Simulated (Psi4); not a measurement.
# HF/def2-TZVPP (core potential, sweep point 4) run of TlF (SMILES [F][Tl])

Aim: the vertical electron affinity of TlF at HF/def2-TZVPP (core potential, sweep point 4), from 2 runs. 

The calculation is run with Psi4 1.11.

### Step 1. The system as given

The species is TlF (2 atoms), meant as a singlet with charge 0. As SMILES, `[F][Tl]`. Geometry: the measured bond length.

Bond lengths: F1–Tl2 2.084 Å.

### Step 2. The energy at HF/def2-TZVPP (core potential, sweep point 4)

Input file job.py:

```python
import psi4

psi4.set_memory('1600 MB')
psi4.set_num_threads(1)
psi4.core.set_output_file('ftl.out', False)

m = psi4.geometry("""
0 1
F      0.000000     0.000000     0.000000
Tl     0.000000     0.000000     2.084438
units angstrom
symmetry c1
""")

psi4.set_options({
    'puream': True,
    'scf_type': 'pk',
})

e = psi4.energy('scf/def2-TZVPP')
print(f'scf/def2-TZVPP energy: {e:.10f} Eh')
```

On the command line:

```bash
$ python job.py
```

ftl.out:

```text
[...]
    !!!  WARNING: ECP capability is in beta. Please check occupations closely.  !!!
[...]
  Running in c1 symmetry.
[...]
  Nuclear repulsion =   47.981514833557057
[...]
  Multiplicity = 1
[...]
  Nalpha       = 15
  Nbeta        = 15
[...]
    Number of basis functions: 81
[...]
   @RHF iter   1:  -270.93289174892033   -1.40106e+00   6.52695e-03 ADIIS/DIIS
[...]
   @RHF iter   9:  -271.04296021823109   -8.50957e-09   2.03289e-07 DIIS
[...]
    Orbital Energies [Eh]
    ---------------------
    Doubly Occupied:
       1A    -26.153132     2A     -5.654277     3A     -3.482823
       4A     -3.482823     5A     -3.474590     6A     -1.422111
       7A     -0.860243     8A     -0.860243     9A     -0.854558
      10A     -0.852987    11A     -0.852987    12A     -0.559776
      13A     -0.510876    14A     -0.510876    15A     -0.386634
[...]
  @RHF Final Energy:  -271.04296021823109
   => Energetics <=
    Nuclear Repulsion Energy =             47.9815148335570569
    One-Electron Energy =                -538.2110917180347087
    Two-Electron Energy =                 219.1866166662465503
    Total Energy =                       -271.0429602182310873
[...]
 Multipole Moments:
 ------------------------------------------------------------------------------------
     Multipole            Electronic (a.u.)      Nuclear  (a.u.)        Total (a.u.)
 ------------------------------------------------------------------------------------
 L = 1.  Multiply by 2.5417464519 to convert [e a0] to [Debye]
 Dipole X            :         -0.0000008            0.0000000           -0.0000008
 Dipole Y            :          0.0000000            0.0000000            0.0000000
 Dipole Z            :         27.1191331          -25.4273878            1.6917453
 Magnitude           :                                                    1.6917453
[...]
```

Standard output:

```text
scf/def2-TZVPP energy: -271.0429602182 Eh
```

Run time: 3.9 s. Hardware: 1 thread of Intel Xeon 6975P-C (Granite Rapids), shared host; peak memory 0.27 GiB.

### Step 3. The doublet anion

Input file job.py:

```python
import psi4

psi4.set_memory(1600000000)
psi4.set_num_threads(1)
psi4.core.set_output_file('psi4.out', False)

molecule = psi4.geometry("""
-1 2
F      0.000000     0.000000     0.000000
Tl     0.000000     0.000000     2.084438
units angstrom
symmetry c1
""")

options = {'basis': 'def2-TZVPP', 'reference': 'uhf', 'puream': True, 'scf_type': 'pk', 'maxiter': 150}
psi4.set_options(options)

e = psi4.energy("hf")
print(f'hf energy: {e:.10f} Eh')
```

On the command line:

```bash
$ python job.py
```

psi4.out:

```text
[...]
    !!!  WARNING: ECP capability is in beta. Please check occupations closely.  !!!
[...]
  Running in c1 symmetry.
[...]
  Nuclear repulsion =   47.981514833557057
[...]
  Multiplicity = 2
[...]
  Nalpha       = 16
  Nbeta        = 15
[...]
    Number of basis functions: 81
[...]
   @UHF iter   1:  -270.86473031038975   -1.33290e+00   7.19163e-03 DIIS/ADIIS
[...]
   @UHF iter  10:  -271.02741601863113   -1.90882e-08   4.47849e-07 DIIS
[...]
   @S^2 Observed:                7.592200503E-01
[...]
    Orbital Energies [Eh]
    ---------------------
    Alpha Occupied:
       1A    -25.967088     2A     -5.432229     3A     -3.261515
       4A     -3.257688     5A     -3.254274     6A     -1.241205
       7A     -0.639744     8A     -0.635810     9A     -0.635337
      10A     -0.633628    11A     -0.629729    12A     -0.374123
      13A     -0.338994    14A     -0.329330    15A     -0.199858
      16A      0.009057
    Alpha Virtual:
      17A      0.177453    18A      0.210718    19A      0.293842
      20A      0.317508    21A      0.381011    22A      0.420760
      23A      0.421275    24A      0.460149    25A      0.467727
[...]
  @UHF Final Energy:  -271.02741601863113
   => Energetics <=
    Nuclear Repulsion Energy =             47.9815148335570569
    One-Electron Energy =                -544.4244596499291902
    Two-Electron Energy =                 225.4155287977409898
    Total Energy =                       -271.0274160186311292
  UHF NO Occupations:
  HONO-2 :   14  A 1.9999129
  HONO-1 :   15  A 1.9955968
[...]
 Multipole Moments:
 ------------------------------------------------------------------------------------
     Multipole            Electronic (a.u.)      Nuclear  (a.u.)        Total (a.u.)
 ------------------------------------------------------------------------------------
 L = 1.  Multiply by 2.5417464519 to convert [e a0] to [Debye]
 Dipole X            :          0.0000003            0.0000000            0.0000003
 Dipole Y            :          0.0000003            0.0000000            0.0000003
 Dipole Z            :         26.6013692          -25.4273878            1.1739814
 Magnitude           :                                                    1.1739814
[...]
```

Standard output:

```text
hf energy: -271.0274160186 Eh
```

It took 4.5 s on 1 thread of Intel Xeon 6975P-C (Granite Rapids), shared host; peak memory 0.28 GiB.

### Step 4. Outcome

Level: HF/def2-TZVPP (core potential, sweep point 4).

| quantity | value |
| --- | --- |
| singlet TlF: total energy | -271.04296 Eh |
| singlet TlF: dipole moment | 4.30 D |
| singlet TlF: HOMO energy | -10.52 eV |
| singlet TlF: LUMO energy | 0.58 eV |
| singlet TlF: HOMO–LUMO gap | 11.10 eV |
| doublet anion: total energy | -271.02742 Eh |
| doublet anion: HOMO energy (highest over α and β) | 0.25 eV |
| doublet anion: LUMO energy (lowest over α and β) | 4.83 eV |
| doublet anion: ⟨S²⟩ | 0.759 |
| vertical electron affinity (to the doublet anion) | -0.423 eV |

In words: The anion lies 0.42 eV (40.8 kJ/mol) above the neutral: the electron isn't bound at this level, and such a value depends on the basis. Without diffuse functions anions come out too high. Hartree–Fock misses the correlation that binds many anions. The HOMO (doublet anion) lies at positive energy, 0.25 eV: the electron is unbound at this level or held by a compact basis; values depend on the basis.
